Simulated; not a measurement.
# VCu3O4: one candidate structure

Where does VCu3O4 go from the start given, Tl3VS4 type (I-43m, No. 217)?

Method: DFT PBE, scalar-relativistic, plane waves, PAW.

1 further run of the same task is left out (it didn't finish).

### Step 1. The system as given

The structure is cubic, space group I-43m (No. 217). The conventional cell has a = 5.911 Å, b = 5.911 Å, c = 5.911 Å, α = 90.00°, β = 90.00°, γ = 90.00°. V (site symmetry -43m) is surrounded by 4 O at 1.71 Å. Cu (site symmetry -42m) has 4 O at 2.41 Å as nearest neighbours. O (site symmetry 3m) is surrounded by 1 V at 1.71 Å and 3 Cu at 2.41 Å.

Coordinates:

```
V Cu O
1.0
    -2.95539    2.95539    2.95539
     2.95539   -2.95539    2.95539
     2.95539    2.95539   -2.95539
V Cu O
1 3 4
Direct
  0.00000 0.00000 0.00000
  0.00000 0.50000 0.50000
  0.50000 0.00000 0.50000
  0.50000 0.50000 0.00000
  0.33400 0.33400 0.33400
  0.66600 0.00000 0.00000
  0.00000 0.00000 0.66600
  0.00000 0.66600 0.00000
```

### Step 2. Quick check of gap, pressure and forces

File input.yaml:

```yaml
crystal:
  lattice:
    - [-2.9553868187, 2.9553868187, 2.9553868187]
    - [2.9553868187, -2.9553868187, 2.9553868187]
    - [2.9553868187, 2.9553868187, -2.9553868187]
  atoms:
    - { symbol: V, position: [0.0, 0.0, 0.0], spin: 2.0 }
    - { symbol: Cu, position: [0.0, 0.5, 0.5], spin: 1.0 }
    - { symbol: Cu, position: [0.5, 0.0, 0.5], spin: 1.0 }
    - { symbol: Cu, position: [0.5, 0.5, 0.0], spin: 1.0 }
    - { symbol: O, position: [0.334, 0.334, 0.334] }
    - { symbol: O, position: [0.666, 0.0, 0.0] }
    - { symbol: O, position: [0.0, 0.0, 0.666] }
    - { symbol: O, position: [0.0, 0.666, 0.0] }
basis:
  ecutwfc: 420
kpoints:
  mp_grid: { grid: [4, 4, 4] }
hamiltonian:
  xc: pbe
scf:
  occupations: { method: gaussian, width: 0.1 }
  lower_state_search: "off"
output:
  forces: true
  stress: true
  eigenvalues: true
  populations: true
magnetization:
  spin_polarized: true
```

Run with:

```
$ dft run input.yaml --threads 1 --pin off --max-ram 2560MiB --backend cpu --events-out ev --progress --plain --runs-dir out
```

What it wrote, cut to the lines that bear on the results:

```text
Warning: RAYON_NUM_THREADS=1 ignored (pool sized by the plan → 1); use --threads N
[...]
Pseudopotentials: kind: paw
Pseudopotential: V, paw, valence charge 13, recommended cutoff 420 eV (normal), V.paw
Pseudopotential: Cu, paw, valence charge 19, recommended cutoff 420 eV (normal), Cu.paw
Pseudopotential: O, paw, valence charge 6, recommended cutoff 420 eV (normal), O.paw
Functional definition: PBE
[...]
Crystal: 8 atoms, lattice volume = 103.253 Å³
Basis set: ecut = 420 eV, 1985 PW (Γ), exchange–correlation on 72×72×72 points (8 copies of the dense FFT grid, shifted against one another)
Bands: 60, of which v1, the nominal top of the filled ones, is band 47 counted from 1 (46 counted from 0)
Symmetry: 24 space group operations
Space group: I-43m (ITA 217), of the structure as read, at distance tolerance 4.7e-5 Å
[...]
WARN: the starting moments were not kept: the SCF closed with an absolute magnetisation of 1.1e-5 μB, where they sum to 5 μB in size (4 sites). That is at most 0.1 of that sum. Measured as dr2_m measures the in/out step, that magnetisation stands 1.8e-11 eV from none, at or under the [...]
  atom   3  Cu    -0.00000000    -0.00000000    -0.00000000
  atom   4  Cu    -0.00000000     0.00000000     0.00000000
  atom   5  O      0.89095258     0.89095258     0.89095258
  atom   6  O      0.89095258    -0.89095258    -0.89095258
  atom   7  O     -0.89095258    -0.89095258     0.89095258
  atom   8  O     -0.89095258     0.89095258    -0.89095258
[...]
--- Stress (GPa, compression-positive) ---
       -4.228634      -0.000000       0.000000
       -0.000000      -4.228634      -0.000000
        0.000000       0.000000      -4.228634
  P = ⅓ Tr σ = -4.2286 GPa (-42.286 kbar)
--- Band table (eV; the first three rows and the last of 16) ---
[...]
--- Löwdin populations: 8 sites ---
  site symbol       q [e]    m [muB]
     0      V     11.7363    -0.0000
     1     Cu     18.3188     0.0000
     2     Cu     18.3188     0.0000
     3     Cu     18.3188     0.0000
     4      O      6.7364     0.0000
     5      O      6.7364     0.0000
     6      O      6.7364     0.0000
     7      O      6.7364     0.0000
  spilling = 0.003846 (of n_electrons = 94.000000)
```

Run time: 19 s. Hardware: 1 thread of Arm Neoverse V1, shared host; peak memory 0.39 GiB.

By site:

```tsv
atom	Löwdin electrons
V1	11.74
Cu2	18.32
Cu3	18.32
Cu4	18.32
O5	6.74
O6	6.74
O7	6.74
O8	6.74
```

The Löwdin counts miss 0.36 of the 94 electrons, which the atomic orbitals do not span, so they are no charges.

The probe gives pressure -4.2 GPa, largest force 1.54 eV/Å, gap on this mesh none (metal). With stress or forces this large, a rough relaxation on a coarse mesh goes ahead of the careful one.

[end of part 1 of 3]
